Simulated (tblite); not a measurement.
**GFN1-xTB run of CH3BrF2Ge (SMILES [CH3][Ge]([F])([F])[Br])**

Aim: a geometry optimisation of CH3BrF2Ge. Input form: a Python script.

The calculation is run with tblite 0.8.0.

29 further runs of the same task are left out: 29 set aside as unsound or not needed.

**1. The system as given**

The species is CH3BrF2Ge (8 atoms), meant as a singlet with charge 0. As SMILES, `[CH3][Ge]([F])([F])[Br]`. The shape is that of a PBE0-D4/def2-TZVP optimisation. The run starts from this shape.

Bond lengths: C1–Ge2 1.918 Å, Ge2–F3 1.721 Å, Ge2–F4 1.721 Å, Ge2–Br5 2.274 Å, C1–H6 1.089 Å, C1–H7 1.089 Å, C1–H8 1.090 Å. Some angles: C1–Ge2–F3 111.0°, C1–Ge2–F4 111.0°, C1–Ge2–Br5 115.6°, F3–Ge2–F4 104.2°, F3–Ge2–Br5 107.2°, F4–Ge2–Br5 107.2°, Ge2–C1–H6 109.3°, Ge2–C1–H7 109.3°, Ge2–C1–H8 108.7°, H6–C1–H7 109.7°.

**2. A geometry optimisation at GFN1-xTB**

start.xyz reads:

```xyz
8
start geometry
C     -0.362400    -0.600500     0.844300
Ge     0.342200     0.386700    -0.641800
F      1.945800     0.922200    -0.320800
F      0.503200    -0.619100    -2.028800
Br    -0.862200     2.209900    -1.269800
H     -1.362400    -0.956200     0.599200
H     -0.406400     0.047500     1.718900
H      0.294300    -1.447600     1.043000
```

script.py reads:

```python
# GFN1-xTB geometry optimisation
import json
import numpy as np
from tblite.interface import Calculator
from tblite.interface import symbols_to_numbers
from scipy.optimize import minimize

symbols = list(map(str, np.loadtxt("start.xyz", skiprows=2, usecols=0, dtype=str, ndmin=1)))
numbers = np.array(symbols_to_numbers(symbols))
positions = np.loadtxt("start.xyz", skiprows=2, usecols=(1, 2, 3), ndmin=2) / 0.529177210903

tb = Calculator("GFN1-xTB", numbers, positions, charge=0, uhf=0)
tb.set("verbosity", 0)
tb.set("accuracy", 0.01)
last, frames, energies, grads = [None], [], [], []

def fun(x):
    tb.update(x.reshape(-1, 3))
    last[0] = tb.singlepoint(last[0])
    return float(last[0].get('energy')), last[0].get('gradient').ravel()

def show(x):
    e, g = fun(x)
    frames.append(x.reshape(-1, 3).tolist())
    energies.append(e)
    grads.append(g.reshape(-1, 3).tolist())
    print(f"{len(energies) - 1:4d} {e:16.9f} {np.abs(g).max():12.3e} {np.linalg.norm(g):12.3e}")

print("step      energy/Eh       max grad     grad norm")
show(positions.ravel())
opt = minimize(fun, positions.ravel(), jac=True, method="BFGS", callback=show, options={"gtol": 3e-05, "maxiter": 500})
print("converged:", opt.success, "-", opt.message)
fun(opt.x)
wfn = last[0]
final = opt.x.reshape(-1, 3)
print("final geometry (angstrom)")
for s, p in zip(symbols, final * 0.529177210903):
    print(f"{s:<2} {p[0]:12.6f} {p[1]:12.6f} {p[2]:12.6f}")
print(f"Total energy: {wfn.get('energy') * 627.5095:.8f} kcal/mol")
eps = np.atleast_2d(wfn.get("orbital-energies")) * 27.211386
occ = np.atleast_2d(wfn.get("orbital-occupations"))
filled = occ.sum(axis=0) if eps.shape[0] == 1 else occ[0]
homo = np.nonzero(filled > 0.5)[0].max()
print(f"HOMO {eps[0, homo]:.4f} eV")
if homo + 1 < eps.shape[1]:
    print(f"LUMO {eps[0, homo + 1]:.4f} eV, gap {eps[0, homo + 1] - eps[0, homo]:.4f} eV")
mu = wfn.get("dipole") * 2.541746
print(f"Dipole moment: {np.linalg.norm(mu):.4f} D, components " + " ".join(f"{c:.4f}" for c in mu))
q = wfn.get("charges")
print("Charges:", " ".join(f"{s}{i + 1}={c:+.4f}" for i, (s, c) in enumerate(zip(symbols, q))))
out = {k: np.asarray(wfn.get(k)).tolist() for k in ("energy", "gradient", "charges", "dipole", "orbital-energies", "orbital-occupations")}
out.update(symbols=symbols, positions=(positions * 0.529177210903).tolist(), final=final.tolist(), frames=frames, step_energies=energies, grads=grads, success=bool(opt.success))
json.dump(out, open("results.json", "w"))
```

On the command line:

```bash
$ python script.py
```

Standard output:

```text
step      energy/Eh       max grad     grad norm
   0    -19.663845459    9.008e-03    1.822e-02
   1    -19.664117305    5.595e-03    1.191e-02
   2    -19.664351392    2.108e-03    5.247e-03
   3    -19.664382495    2.384e-03    5.034e-03
   4    -19.664435563    2.275e-03    4.595e-03
   5    -19.664509138    2.369e-03    4.317e-03
   6    -19.664543029    1.722e-03    4.219e-03
   7    -19.664570424    1.472e-03    3.958e-03
   8    -19.664604245    1.557e-03    3.732e-03
   9    -19.664631136    1.425e-03    3.389e-03
  10    -19.664649587    1.218e-03    2.740e-03
  11    -19.664660462    1.060e-03    2.180e-03
  12    -19.664668507    1.038e-03    1.968e-03
  13    -19.664675842    8.248e-04    1.935e-03
  14    -19.664682453    7.790e-04    1.748e-03
  15    -19.664687022    4.970e-04    1.381e-03
  16    -19.664689881    5.584e-04    1.132e-03
  17    -19.664692117    5.382e-04    1.111e-03
  18    -19.664694580    6.579e-04    1.246e-03
  19    -19.664697819    8.093e-04    1.443e-03
  20    -19.664701978    8.105e-04    1.551e-03
  21    -19.664706161    6.742e-04    1.390e-03
  22    -19.664709090    5.462e-04    1.078e-03
  23    -19.664710914    4.695e-04    9.713e-04
  24    -19.664712742    4.707e-04    1.095e-03
  25    -19.664715544    5.862e-04    1.336e-03
  26    -19.664719105    5.849e-04    1.349e-03
  27    -19.664721635    3.299e-04    8.372e-04
  28    -19.664722378    1.104e-04    2.640e-04
  29    -19.664722460    4.084e-05    8.996e-05
  30    -19.664722471    3.340e-05    7.766e-05
  31    -19.664722484    3.094e-05    7.807e-05
  32    -19.664722503    3.680e-05    8.212e-05
  33    -19.664722519    2.764e-05    6.904e-05
converged: True - Optimization terminated successfully.
final geometry (angstrom)
C     -0.356044    -0.610905     0.848349
Ge     0.332211     0.393632    -0.639661
F      1.916672     0.933231    -0.332127
F      0.491150    -0.589494    -2.019679
Br    -0.821477     2.253989    -1.343664
H     -1.355626    -0.986551     0.632466
H     -0.407943     0.009136     1.742631
H      0.293158    -1.460138     1.055885
Total energy: -12339.80019528 kcal/mol
HOMO -12.6678 eV
LUMO -6.7089 eV, gap 5.9589 eV
Dipole moment: 3.9741 D, components -1.8727 -1.6651 3.0844
Charges: C1=-0.1272 Ge2=+0.6267 F3=-0.3202 F4=-0.3202 Br5=-0.0315 H6=+0.0533 H7=+0.0534 H8=+0.0659
```

Run time: 0.86 s. Hardware: 1 thread of Intel Xeon at 2.70GHz, shared host; peak memory 0.085 GiB.

Steps, from the record of the run:

```tsv
step	energy from the first frame kept (eV)	largest force (eV/Å)
0	0.0000	0.6104
2	-0.0138	0.1389
4	-0.0161	0.1582
6	-0.0190	0.1216
8	-0.0206	0.1050
10	-0.0219	0.0651
12	-0.0224	0.0734
14	-0.0228	0.0542
16	-0.0230	0.0351
18	-0.0231	0.0436
20	-0.0233	0.0545
22	-0.0235	0.0337
24	-0.0236	0.0312
26	-0.0238	0.0320
28	-0.0239	0.0075
30	-0.0239	0.0018
32	-0.0239	0.0026
33	-0.0239	0.0019
```

After the run. Bond lengths: C1–Ge2 1.923 Å, Ge2–F3 1.702 Å, Ge2–F4 1.702 Å, Ge2–Br5 2.299 Å, C1–H6 1.089 Å, C1–H7 1.089 Å, C1–H8 1.089 Å. Some angles: C1–Ge2–F3 111.0°, C1–Ge2–F4 111.0°, C1–Ge2–Br5 118.7°, F3–Ge2–F4 104.0°, F3–Ge2–Br5 105.4°, F4–Ge2–Br5 105.4°, Ge2–C1–H6 110.8°, Ge2–C1–H7 110.8°, Ge2–C1–H8 110.0°, H6–C1–H7 108.4°.

**3. Summary of results**

Level: GFN1-xTB.

| quantity | value |
| --- | --- |
| total energy at the end | -19.66472 Eh |
| dipole moment | 3.97 D |
| HOMO energy | -12.67 eV |
| LUMO energy | -6.71 eV |
| HOMO–LUMO gap | 5.96 eV |

**Reading.** At the final geometry: Bond lengths: C1–Ge2 1.923 Å, Ge2–F3 1.702 Å, Ge2–F4 1.702 Å, Ge2–Br5 2.299 Å, C1–H6 1.089 Å, C1–H7 1.089 Å, C1–H8 1.089 Å. Some angles: C1–Ge2–F3 111.0°, C1–Ge2–F4 111.0°, C1–Ge2–Br5 118.7°, F3–Ge2–F4 104.0°, F3–Ge2–Br5 105.4°, F4–Ge2–Br5 105.4°, Ge2–C1–H6 110.8°, Ge2–C1–H7 110.8°, Ge2–C1–H8 110.0°, H6–C1–H7 108.4°. The optimisation took 33 steps and changed the energy by -0.024 eV. Mulliken charges run from -0.32 on F3 to +0.63 on Ge2.
